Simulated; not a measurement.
**InRh: from a guess to a relaxed structure**

Where does this trial cell of InRh go when cell and atoms are let free?

Computed with an electronic-structure code (DFT PBE, scalar-relativistic, plane waves, PAW, unless a step's input says otherwise).

### Step 1. Starting point

Symmetry: F-43m, No. 216, cubic system. Conventional cell: a = 5.601 Å, b = 5.601 Å, c = 5.601 Å, α = 90.00°, β = 90.00°, γ = 90.00°. In (site symmetry -43m) has 4 Rh at 2.43 Å as nearest neighbours. Rh (site symmetry -43m) is surrounded by 4 In at 2.43 Å.

Structure file:

```xyz
2
Lattice="0.0000 2.8005 2.8005 2.8005 0.0000 2.8005 2.8005 2.8005 0.0000" Properties=species:S:1:pos:R:3 pbc="T T T"
In    4.2008    4.2008    4.2008
Rh    0.0000    0.0000    0.0000
```

Recipe of the guess: species swapped into a database cell of CdTe (F-43m, No. 216), with Rh on the Cd sites and In on the Te sites. Lengths come from tabulated atomic sizes and are only a guess.

### Step 2. The guess as it stands, on a coarse mesh

input.yaml reads:

```yaml
crystal:
  lattice:
    - [0.0, 2.8005044, 2.8005044]
    - [2.8005044, 0.0, 2.8005044]
    - [2.8005044, 2.8005044, 0.0]
  atoms:
    - { symbol: In, position: [0.75, 0.75, 0.75] }
    - { symbol: Rh, position: [0.0, 0.0, 0.0] }
basis:
  ecutwfc: 420
kpoints:
  mp_grid: { grid: [6, 6, 6] }
hamiltonian:
  xc: pbe
scf:
  occupations: { method: gaussian, width: 0.1 }
  lower_state_search: "off"
output:
  forces: true
  stress: true
  eigenvalues: true
```

Run with:

```
dft run input.yaml --threads 1 --pin off --max-ram 2560MiB --backend cpu --events-out ev --progress --plain --runs-dir out
```

What it wrote, cut to the lines that bear on the results:

```text
Warning: RAYON_NUM_THREADS=1 ignored (pool sized by the plan → 1); use --threads N
[...]
Pseudopotentials: kind: paw
Pseudopotential: In, paw, valence charge 13, recommended cutoff 420 eV (normal), In.paw
Pseudopotential: Rh, paw, valence charge 17, recommended cutoff 420 eV (normal), Rh.paw
Functional definition: PBE
[...]
Crystal: 2 atoms, lattice volume = 43.928 Å³
Basis set: ecut = 420 eV, 869 PW (Γ), exchange–correlation on 54×54×54 points (8 copies of the dense FFT grid, shifted against one another)
Bands: 19, of which v1, the nominal top of the filled ones, is band 15 counted from 1 (14 counted from 0)
Symmetry: 24 space group operations
Space group: F-43m (ITA 216), of the structure as read, at distance tolerance 3.5e-5 Å
k-points: 16 of 216 (time reversal used)
[...]
SCF iter   1: F=—  HF=-11999.021744 eV  |F-HF|=—  |Δ(HF+E_count)|=         —  Δρ=4.49e-3  dr2=1.09e-2  ethr=1.77e-3  ⟨swp⟩=6.0  Hψ=1379  notcnv=0
[...]
SCF iter   6: F=-11999.021576 eV  HF=-11999.021576 eV  |F-HF|=1.35e-10  |Δ(HF+E_count)|=   2.18e-8  Δρ=1.99e-6  dr2=1.33e-9  ethr=3.33e-10  ⟨swp⟩=5.1  Hψ=1205  notcnv=0
[...]
SCF converged after 6 iterations
Free energy (F): -11999.021576 eV
[...]
E sigma→0 (E₀):  -11999.017320 eV
Entropy (-TS):   -0.008512 eV (-4.256 meV/atom)
Fermi energy:    11.855728 eV
[...]
--- Forces (eV/Å), atoms counted from 1 ---
  atom   1  In     0.00000000    -0.00000000     0.00000000
  atom   2  Rh    -0.00000000     0.00000000    -0.00000000
[...]
--- Stress (GPa, compression-positive) ---
       20.988861      -0.000000       0.000000
        0.000000      20.988861      -0.000000
        0.000000      -0.000000      20.988861
  P = ⅓ Tr σ = 20.9889 GPa (209.889 kbar)
--- Band table (eV; the first three rows and the last of 16) ---
  k-point 0: bands = ["-65.4934", "-33.5085", "-33.5085", "-33.5085", "-2.1488", "-2.1488", "-2.1488", "-2.0806", "-2.0806", "4.0559", "9.4360", "9.4360", "9.4360", "10.7156", "10.7156", "20.8575", "21.2711", "21.2711", "21.2711"]
[...]
```

It took 0.7 s on 1 thread of Intel Xeon 6975P-C (Granite Rapids), shared host; peak memory 0.33 GiB.

Read-out: pressure 21.0 GPa, largest force 0.00 eV/Å, gap on this mesh none (metal). A guess like this is first relaxed loosely on the coarse mesh.

### Step 3. Coarse relaxation

input.yaml, as its differences from that of step 2:

```diff
@@ -21 +21,6 @@
   eigenvalues: true
+relax:
+  adjacent_minimum: "off"
+  f_tol: 0.04
+  max_steps: 70
+  cell: { stress_tol: 0.4 }
```

Run with:

```
dft run input.yaml --threads 1 --pin off --max-ram 2560MiB --backend cpu --events-out ev --progress --plain --runs-dir out
```

What it wrote:

```text
Warning: RAYON_NUM_THREADS=1 ignored (pool sized by the plan → 1); use --threads N
Engine: dft, x86_64-unknown-linux-gnu
[... 4 set-up lines as earlier in the session ...]
  parameter kappa = 0.804
  parameter beta = 0.06672455060314922
  exchange = pbe_x(kappa = kappa, mu = beta*pi^2/3)
  correlation = pbe_c(beta = beta)
Crystal: 2 atoms, lattice volume = 43.928 Å³
Basis set: ecut = 420 eV, 869 PW (Γ), exchange–correlation on 54×54×54 points (8 copies of the dense FFT grid, shifted against one another)
Bands: 19, of which v1, the nominal top of the filled ones, is band 15 counted from 1 (14 counted from 0)
[... 2 set-up lines as earlier in the session ...]
k-points: 16 of 216 (time reversal used)
Non-local potential: In, projectors of the file, l = 0: 2, l = 1: 2, l = 2: 2, l = 3: 2
Non-local potential: Rh, projectors of the file, l = 0: 3, l = 1: 2, l = 2: 2, l = 3: 1
PAW form: soft (Blöchl's): semilocal exchange-correlation on the pseudo side does not see the compensation charge
PAW one-centre angular grid: In, 590 points (default); XC on 64 Gauss nodes
PAW one-centre angular grid: Rh, 590 points (default); XC on 64 Gauss nodes
Initial density: superposition of atomic densities (neutral atoms: chi_scale 0, normalization atom), corrected by the library's trained network
Initial wavefunctions: pseudopotential atomic-orbital guess
Functional: x = pbe(κ = 0.804, μ = 0.2195149727645171), c = pbe(β = 0.06672455060314922)
SCF iter   1: F=—  HF=-11999.021744 eV  |F-HF|=—  |Δ(HF+E_count)|=         —  Δρ=4.49e-3  dr2=1.09e-2  ethr=1.77e-3  ⟨swp⟩=6.0  Hψ=1379  notcnv=0
preconditioner: auto → none  [insulator: Δε(μ)=0.252 eV  Ē_g=12.387 eV  σ=0.100 eV  W_gap=0.85  n_scr=14 (ndim 8)  ℏωp=26.3 eV  f_vac=0.008  D(μ)=1.70/eV (n_scr^D=14)  ε∞_Penn≈5.5]
SCF iter   2: F=—  HF=-11999.021565 eV  |F-HF|=—  |Δ(HF+E_count)|=   1.79e-4  Δρ=1.13e-3  dr2=6.62e-4  ethr=3.63e-5  ⟨swp⟩=2.1  Hψ=545  notcnv=0
SCF iter   3: F=—  HF=-11999.021561 eV  |F-HF|=—  |Δ(HF+E_count)|=   4.17e-6  Δρ=3.64e-4  dr2=5.39e-5  ethr=2.21e-6  ⟨swp⟩=2.2  Hψ=368  notcnv=0
SCF iter   4: F=—  HF=-11999.021575 eV  |F-HF|=—  |Δ(HF+E_count)|=   1.41e-5  Δρ=6.88e-5  dr2=1.45e-6  ethr=1.80e-7  ⟨swp⟩=2.4  Hψ=453  notcnv=0
SCF iter   5: F=—  HF=-11999.021576 eV  |F-HF|=—  |Δ(HF+E_count)|=   1.13e-6  Δρ=1.70e-5  dr2=1.39e-7  ethr=4.83e-9  ⟨swp⟩=2.0  Hψ=477  notcnv=0
SCF iter   6: F=-11999.021576 eV  HF=-11999.021576 eV  |F-HF|=1.35e-10  |Δ(HF+E_count)|=   2.18e-8  Δρ=1.99e-6  dr2=1.33e-9  ethr=3.33e-10  ⟨swp⟩=5.1  Hψ=1205  notcnv=0
SCF 1 converged in 6 iterations: F = -11999.021576 eV  dr2 = 1.33e-9
relax step   1: F+E_penalty+E_count = -11999.02157619 eV  Δ(F+E_penalty+E_count) = +0.000e0 eV  max|allowed force component| = 2.405e-16 eV/Å  Δτ_max = 0.0000 Å  P = +20.989 GPa  Ω = 43.928 Å³  (6 SCF iters, dr2 threshold 1.00e-7 eV, accepted)
Crystal: 2 atoms, lattice volume = 50.670 Å³
Basis set: ecut = 420 eV, 965 PW (Γ), exchange–correlation on 54×54×54 points (8 copies of the dense FFT grid, shifted against one another)
Initial density: handed on by an earlier stage of this run
Initial wavefunctions: those handed on with the density
iter 1 solved again at ethr=2.36e-5 eV; its pass at ethr=3.10e-3 eV (dr2=7.08e-3 eV) is discarded
SCF iter   1: F=—  HF=-11999.508893 eV  |F-HF|=—  |Δ(HF+E_count)|=         —  Δρ=4.05e-3  dr2=7.14e-3  ethr=2.36e-5  ⟨swp⟩=1.1  Hψ=1988  notcnv=0
preconditioner: auto → LDOS  [insulator: Δε(μ)=0.260 eV  Ē_g=11.662 eV  σ=0.100 eV  W_gap=0.77  n_scr=14 (ndim 8)  ℏωp=24.5 eV  f_vac=0.024  D(μ)=1.61/eV (n_scr^D=14)  ε∞_Penn≈5.4  β→1.0]
SCF iter   2: F=—  HF=-11999.509866 eV  |F-HF|=—  |Δ(HF+E_count)|=   9.72e-4  Δρ=2.73e-3  dr2=3.95e-3  ethr=2.36e-5  ⟨swp⟩=2.0  Hψ=545  notcnv=0
SCF iter   3: F=—  HF=-11999.509324 eV  |F-HF|=—  |Δ(HF+E_count)|=   5.42e-4  Δρ=4.50e-4  dr2=9.49e-5  ethr=1.32e-5  ⟨swp⟩=2.0  Hψ=381  notcnv=0
SCF iter   4: F=—  HF=-11999.509331 eV  |F-HF|=—  |Δ(HF+E_count)|=   6.60e-6  Δρ=8.18e-5  dr2=3.11e-6  ethr=3.16e-7  ⟨swp⟩=2.9  Hψ=557  notcnv=0
SCF iter   5: F=—  HF=-11999.509332 eV  |F-HF|=—  |Δ(HF+E_count)|=   9.55e-7  Δρ=3.06e-5  dr2=3.78e-7  ethr=1.04e-8  ⟨swp⟩=2.0  Hψ=442  notcnv=0
SCF iter   6: F=-11999.509332 eV  HF=-11999.509332 eV  |F-HF|=4.37e-9  |Δ(HF+E_count)|=   4.63e-8  Δρ=5.06e-6  dr2=1.14e-8  ethr=6.67e-10  ⟨swp⟩=5.2  Hψ=1272  notcnv=0
SCF 2 converged in 6 iterations: F = -11999.509332 eV  dr2 = 1.14e-8
relax step   2: F+E_penalty+E_count = -11999.50933158 eV  Δ(F+E_penalty+E_count) = -4.878e-1 eV  max|allowed force component| = 1.827e-16 eV/Å  Δτ_max = 0.0000 Å  P = +4.403 GPa  Ω = 50.670 Å³  energy of the carried Pulay correction = -3.476e-3 eV  (6 SCF iters, dr2 threshold 2.00e-7 eV, accepted)
Crystal: 2 atoms, lattice volume = 52.820 Å³
Basis set: ecut = 420 eV, 1037 PW (Γ), exchange–correlation on 54×54×54 points (8 copies of the dense FFT grid, shifted against one another)
iter 1 solved again at ethr=5.40e-6 eV; its pass at ethr=3.10e-3 eV (dr2=1.62e-3 eV) is discarded
SCF iter   1: F=—  HF=-11999.545242 eV  |F-HF|=—  |Δ(HF+E_count)|=         —  Δρ=1.67e-3  dr2=1.73e-3  ethr=5.40e-6  ⟨swp⟩=1.8  Hψ=1902  notcnv=0
preconditioner: auto → LDOS  [insulator: Δε(μ)=0.256 eV  Ē_g=11.480 eV  σ=0.100 eV  W_gap=0.76  n_scr=14 (ndim 8)  ℏωp=24.0 eV  f_vac=0.033  D(μ)=1.59/eV (n_scr^D=14)  ε∞_Penn≈5.4  β→1.0]
SCF iter   2: F=—  HF=-11999.545216 eV  |F-HF|=—  |Δ(HF+E_count)|=   2.61e-5  Δρ=1.29e-3  dr2=9.48e-4  ethr=5.40e-6  ⟨swp⟩=2.1  Hψ=422  notcnv=0
SCF iter   3: F=—  HF=-11999.545083 eV  |F-HF|=—  |Δ(HF+E_count)|=   1.33e-4  Δρ=1.49e-4  dr2=1.12e-5  ethr=3.16e-6  ⟨swp⟩=2.0  Hψ=378  notcnv=0
SCF iter   4: F=—  HF=-11999.545080 eV  |F-HF|=—  |Δ(HF+E_count)|=   2.96e-6  Δρ=2.67e-5  dr2=3.30e-7  ethr=3.72e-8  ⟨swp⟩=2.2  Hψ=511  notcnv=0
SCF iter   5: F=-11999.545081 eV  HF=-11999.545081 eV  |F-HF|=1.97e-9  |Δ(HF+E_count)|=   1.64e-7  Δρ=8.90e-6  dr2=3.22e-8  ethr=6.67e-10  ⟨swp⟩=5.0  Hψ=1287  notcnv=0
SCF 3 converged in 5 iterations: F = -11999.545081 eV  dr2 = 3.22e-8
relax step   3: F+E_penalty+E_count = -11999.54508059 eV  Δ(F+E_penalty+E_count) = -3.575e-2 eV  max|allowed force component| = 1.712e-16 eV/Å  Δτ_max = 0.0000 Å  P = +1.194 GPa  Ω = 52.820 Å³  energy of the carried Pulay correction = -4.483e-3 eV  (5 SCF iters, dr2 threshold 2.00e-7 eV, accepted)
Crystal: 2 atoms, lattice volume = 53.783 Å³
Basis set: ecut = 420 eV, 1067 PW (Γ), exchange–correlation on 54×54×54 points (8 copies of the dense FFT grid, shifted against one another)
iter 1 solved again at ethr=9.73e-7 eV; its pass at ethr=3.10e-3 eV (dr2=2.92e-4 eV) is discarded
SCF iter   1: F=—  HF=-11999.548117 eV  |F-HF|=—  |Δ(HF+E_count)|=         —  Δρ=7.91e-4  dr2=4.10e-4  ethr=9.73e-7  ⟨swp⟩=2.4  Hψ=1924  notcnv=0
preconditioner: auto → LDOS  [insulator: Δε(μ)=0.254 eV  Ē_g=11.405 eV  σ=0.100 eV  W_gap=0.76  n_scr=14 (ndim 8)  ℏωp=23.7 eV  f_vac=0.040  D(μ)=1.58/eV (n_scr^D=14)  ε∞_Penn≈5.3  β→1.0]
SCF iter   2: F=—  HF=-11999.548109 eV  |F-HF|=—  |Δ(HF+E_count)|=   8.16e-6  Δρ=6.37e-4  dr2=2.38e-4  ethr=9.73e-7  ⟨swp⟩=2.8  Hψ=486  notcnv=0
SCF iter   3: F=—  HF=-11999.548076 eV  |F-HF|=—  |Δ(HF+E_count)|=   3.31e-5  Δρ=6.88e-5  dr2=2.53e-6  ethr=7.94e-7  ⟨swp⟩=2.0  Hψ=376  notcnv=0
SCF iter   4: F=—  HF=-11999.548071 eV  |F-HF|=—  |Δ(HF+E_count)|=   4.64e-6  Δρ=1.22e-5  dr2=7.14e-8  ethr=6.67e-10  ⟨swp⟩=5.9  Hψ=1406  notcnv=0
SCF iter   5: F=-11999.548071 eV  HF=-11999.548071 eV  |F-HF|=4.73e-11  |Δ(HF+E_count)|=   3.51e-8  Δρ=3.99e-6  dr2=6.89e-9  ethr=2.38e-10  ⟨swp⟩=2.4  Hψ=1082  notcnv=0
SCF 4 converged in 5 iterations: F = -11999.548071 eV  dr2 = 6.89e-9
relax step   4: F+E_penalty+E_count = -11999.54807105 eV  Δ(F+E_penalty+E_count) = -2.990e-3 eV  max|allowed force component| = 1.804e-16 eV/Å  Δτ_max = 0.0000 Å  P = -0.034 GPa  Ω = 53.783 Å³  energy of the carried Pulay correction = -4.920e-3 eV  (5 SCF iters, dr2 threshold 2.00e-7 eV, accepted)
Basis set: ecut = 420 eV, 1067 PW (Γ), exchange–correlation on 60×60×60 points (8 copies of the dense FFT grid, shifted against one another)
Initial wavefunctions: pseudopotential atomic-orbital guess (no wavefunctions were taken with the density)
iter 1 solved again at ethr=6.27e-7 eV; its pass at ethr=3.10e-3 eV (dr2=1.88e-4 eV) is discarded
SCF iter   1: F=—  HF=-11999.537804 eV  |F-HF|=—  |Δ(HF+E_count)|=         —  Δρ=1.53e-3  dr2=8.96e-5  ethr=6.27e-7  ⟨swp⟩=3.0  Hψ=2135  notcnv=0
preconditioner: auto → LDOS  [insulator: Δε(μ)=0.254 eV  Ē_g=11.412 eV  σ=0.100 eV  W_gap=0.76  n_scr=14 (ndim 8)  ℏωp=23.7 eV  f_vac=0.035  D(μ)=1.58/eV (n_scr^D=14)  ε∞_Penn≈5.3  β→1.0]
SCF iter   2: F=—  HF=-11999.552968 eV  |F-HF|=—  |Δ(HF+E_count)|=   1.52e-2  Δρ=3.33e-4  dr2=9.32e-5  ethr=2.99e-7  ⟨swp⟩=2.5  Hψ=503  notcnv=0
SCF iter   3: F=—  HF=-11999.552959 eV  |F-HF|=—  |Δ(HF+E_count)|=   8.37e-6  Δρ=6.66e-5  dr2=3.31e-6  ethr=2.99e-7  ⟨swp⟩=2.1  Hψ=380  notcnv=0
SCF iter   4: F=—  HF=-11999.552959 eV  |F-HF|=—  |Δ(HF+E_count)|=   1.37e-7  Δρ=5.29e-5  dr2=2.16e-6  ethr=1.10e-8  ⟨swp⟩=2.1  Hψ=527  notcnv=0
SCF iter   5: F=—  HF=-11999.552959 eV  |F-HF|=—  |Δ(HF+E_count)|=   9.83e-8  Δρ=9.61e-6  dr2=3.59e-8  ethr=7.19e-9  ⟨swp⟩=2.0  Hψ=387  notcnv=0
SCF iter   6: F=—  HF=-11999.552959 eV  |F-HF|=—  |Δ(HF+E_count)|=   1.05e-8  Δρ=2.67e-6  dr2=3.36e-9  ethr=1.20e-10  ⟨swp⟩=2.2  Hψ=451  notcnv=0
SCF iter   7: F=-11999.552959 eV  HF=-11999.552959 eV  |F-HF|=4.73e-11  |Δ(HF+E_count)|=   1.69e-9  Δρ=3.41e-7  dr2=6.18e-11  ethr=4.27e-12  ⟨swp⟩=4.2  Hψ=1047  notcnv=0
SCF 5 converged in 7 iterations: F = -11999.552959 eV  dr2 = 6.18e-11
relax step   5: F+E_penalty+E_count = -11999.55295924 eV  Δ(F+E_penalty+E_count) = -4.888e-3 eV  max|allowed force component| = 1.342e-16 eV/Å  Δτ_max = 0.0000 Å  P = +0.039 GPa  Ω = 53.783 Å³  stress off target by 3.86e-2 GPa  SCF on the basis re-selected at this cell (its energy is not comparable with the rows above)  (7 SCF iters)
basis re-selected at this cell: Δ(F+E_penalty+E_count) = -4.888e-3 eV, ΔP = +0.073 GPa vs the last step (what re-selecting the basis moved, of the pressure what is left beyond the Pulay correction that the steps carried, after the strain that the cell walked since its last selection, with what the two solves' SCF thresholds leave and, on support functions, any second-order correction that the steps lacked; it is no measure of the basis error at this ecutwfc). The dense FFT grid was sized anew with the basis: this SCF ran on 30×30×30 points, the steps before it on 27×27×27, so part of this shift can come from that change (see relax.cell in the input reference). This SCF's stress stands 3.86e-2 GPa from its target on what of the cell is left free (relax.cell.stress_tol is 4.00e-1 GPa) and its largest allowed force component is 1.34e-16 eV/Å (relax.f_tol is 4.00e-2 eV/Å): within both
SCF converged after 7 iterations
Free energy (F): -11999.552959 eV
Harris-Foulkes:  -11999.552959 eV  (|F-HF|=4.73e-11)
Internal energy: -11999.545048 eV  (E = F + TS)
E sigma→0 (E₀):  -11999.549003 eV
Entropy (-TS):   -0.007912 eV (-3.956 meV/atom)
Fermi energy:    8.777145 eV
--- Per-component energies (eV) ---
  E_band       = -321.775250
  E_kinetic    = 818.582961
  E_local      = -3919.111969  (includes V_loc(G=0)·N_el)
  E_nonlocal   = 727.099534
  E_hartree    = 1502.225136
  E_xc         = -435.836466
  E_vxc        = -375.747363  (∫ρ·V_xc dr)
  E_paw        = -7743.427382  (= ΣΔE_a)
  E_vpaw       = -577.049615  (= ΣTr[D̂ρ^β])
  E_aug_tail   = 0.000942  (compensation charges beyond the density's cutoff)
  E_ewald      = -2949.077805
  E_smearing   = -0.007912  (= −TS)
  E_closure    = 0.000000  (closes the sum)
  Σ components = -11999.552959   (vs F -11999.552959, Δ=0.00e0)
--- Forces (eV/Å), atoms counted from 1 ---
  atom   1  In     0.00000000    -0.00000000     0.00000000
  atom   2  Rh    -0.00000000    -0.00000000     0.00000000
  max |Σ_I F_I| component: 1.02e-16 eV/Å
--- Stress (GPa, compression-positive) ---
        0.038553       0.000000       0.000000
        0.000000       0.038553       0.000000
        0.000000       0.000000       0.038553
  P = ⅓ Tr σ = 0.0386 GPa (0.386 kbar)
--- Band table (eV; the first three rows and the last of 16) ---
  k-point 0: bands = ["-68.3152", "-36.2843", "-36.2843", "-36.2843", "-4.9706", "-4.9706", "-4.9706", "-4.9132", "-4.9132", "2.0064", "6.9359", "6.9359", "6.9359", "7.9312", "7.9312", "16.5203", "16.5451", "16.5451", "16.5451"]
  k-point 1: bands = ["-68.3151", "-36.2849", "-36.2843", "-36.2843", "-4.9752", "-4.9702", "-4.9702", "-4.9085", "-4.9085", "2.3329", "6.8224", "7.0146", "7.0146", "7.9039", "7.9039", "13.3087", "15.4760", "15.4760", "16.6943"]
  k-point 2: bands = ["-68.3150", "-36.2862", "-36.2844", "-36.2844", "-4.9855", "-4.9669", "-4.9669", "-4.9017", "-4.9017", "3.1589", "6.7108", "7.1196", "7.1196", "7.9332", "7.9332", "10.1906", "14.3955", "14.3955", "16.4523"]
  k-point 15: bands = ["-68.3149", "-36.2867", "-36.2853", "-36.2848", "-5.0019", "-4.9648", "-4.9573", "-4.9106", "-4.8788", "4.3682", "6.4994", "7.5523", "7.5949", "8.0035", "8.8684", "8.8957", "10.2236", "10.8787", "17.1230"]
--- Relaxed structure (4 steps of the walk, 4 accepted, 1 SCFs on fresh bases) ---
  F+E_penalty+E_count = -11999.55295924 eV   max|allowed force component| = 1.342e-16 eV/Å   (the final SCF, on the basis selected at the relaxed cell)
  cell:  # Å, volume = 53.7826 Å³
    - [-7.647375686650058e-33, 2.995968285667919, 2.995968285667919]
    - [2.995968285667919, -9.562350385442398e-33, 2.995968285667919]
    - [2.995968285667919, 2.995968285667919, -1.8556003220174083e-33]
  atoms:
    - { symbol: In, position: [0.75, 0.75, 0.75] }
    - { symbol: Rh, position: [2.968607224209884e-33, -2.5903676937120997e-33, -1.627576161535921e-33] }
```

It took 6 s on 1 thread of Intel Xeon 6975P-C (Granite Rapids), shared host; peak memory 0.36 GiB.

Relaxation path:

| step | E - E(step 1) (eV/cell) | largest force component (eV/Å) | pressure (GPa) | volume (Å³) |
| --- | --- | --- | --- | --- |
| 1 | 0.0000 | 0.0000 | 20.99 | 43.93 |
| 2 | -0.4878 | 0.0000 | 4.40 | 50.67 |
| 3 | -0.5235 | 0.0000 | 1.19 | 52.82 |
| 4 | -0.5265 | 0.0000 | -0.03 | 53.78 |
| 5 | -0.5314 | 0.0000 | 0.04 | 53.78 |

Step 1 is the start. Step 5 repeats the geometry before it on a plane-wave basis chosen anew for that cell, so its energy need not be comparable with the rows above.

Lengths and angles in the start's conventional setting:

|  | before | after | change |
| --- | --- | --- | --- |
| a (Å) | 5.601 | 5.992 | +7.0 % |
| b (Å) | 5.601 | 5.992 | +7.0 % |
| c (Å) | 5.601 | 5.992 | +7.0 % |
| volume (Å³/atom) | 21.96 | 26.89 | +22.4 % |
| shortest distance (Å) | 2.425 | 2.595 | +7.0 % |
| space group (0.01 Å) | F-43m | F-43m | same |

The run keeps the 24 symmetry operations of the start, so it could not have lowered the symmetry.

### Step 4. Spin check on a coarse mesh

input.yaml reads:

```yaml
crystal:
  lattice:
    - [0.0, 2.9959682857, 2.9959682857]
    - [2.9959682857, 0.0, 2.9959682857]
    - [2.9959682857, 2.9959682857, 0.0]
  atoms:
    - { symbol: In, position: [0.25, 0.25, 0.25] }
    - { symbol: Rh, position: [0.0, 0.0, 0.0], spin: 1.0 }
basis:
  ecutwfc: 420
kpoints:
  mp_grid: { grid: [6, 6, 6] }
hamiltonian:
  xc: pbe
scf:
  occupations: { method: gaussian, width: 0.1 }
  lower_state_search: "off"
output:
  forces: true
  stress: true
  eigenvalues: true
  populations: true
magnetization:
  spin_polarized: true
```

Run with:

```
dft run input.yaml --threads 1 --pin off --max-ram 2560MiB --backend cpu --events-out ev --progress --plain --runs-dir out
```

What it wrote, cut to the lines that bear on the results:

```text
[...]
SCF converged after 15 iterations
Magnetization: -0.0000 μB (15.0000 up, 15.0000 down)
Absolute magnetization: 0.0000 μB (∫|ρ↑−ρ↓|, with the PAW one-centre terms)
Spin contamination: 0.0000 ħ² per cell (⟨S²⟩ above its minimum at these occupations)
Per-site moments (μB) at R_I (Å): [(1.2278329973826428e-7, 1.070266165793845), (-1.9611972547961054e-7, 1.070266165793845)]
Free energy (F): -11999.552959 eV
[...]
E sigma→0 (E₀):  -11999.549003 eV
Entropy (-TS):   -0.007912 eV (-3.956 meV/atom)
Fermi energy:    8.777144 eV
[...]
--- Forces (eV/Å), atoms counted from 1 ---
  atom   1  In    -0.00000000     0.00000000     0.00000000
  atom   2  Rh     0.00000000    -0.00000000     0.00000000
[...]
--- Stress (GPa, compression-positive) ---
        0.038561       0.000000       0.000000
       -0.000000       0.038561      -0.000000
        0.000000      -0.000000       0.038561
  P = ⅓ Tr σ = 0.0386 GPa (0.386 kbar)
--- Band table (eV; the first three rows and the last of 32) ---
  k-point 0 ↑: bands = ["-68.3152", "-36.2843", "-36.2843", "-36.2843", "-4.9706", "-4.9706", "-4.9706", "-4.9132", "-4.9132", "2.0064", "6.9359", "6.9359", "6.9359", "7.9312", "7.9312", "16.5204", "16.5451", "16.5451", "16.5451", "17.3821"]
[...]
--- Löwdin populations: 2 sites ---
  site symbol       q [e]    m [muB]
     0     In     12.8685    -0.0000
     1     Rh     17.0784    -0.0000
  spilling = 0.001771 (of n_electrons = 30.000000)
```

Run time: 2.7 s. Hardware: 1 thread of Intel Xeon 6975P-C (Granite Rapids), shared host; peak memory 0.36 GiB.

Site by site:

| atom | Löwdin electrons |
| --- | --- |
| In1 | 12.87 |
| Rh2 | 17.08 |

The same cell is solved with trial moments on Rh. The largest site moment that stays is 0.00 μB and the cell's total 0.00 μB. The workflow keeps spin only above 0.25 μB on a site, so the next run goes without spin.

(Continued in part 2 of 2.)
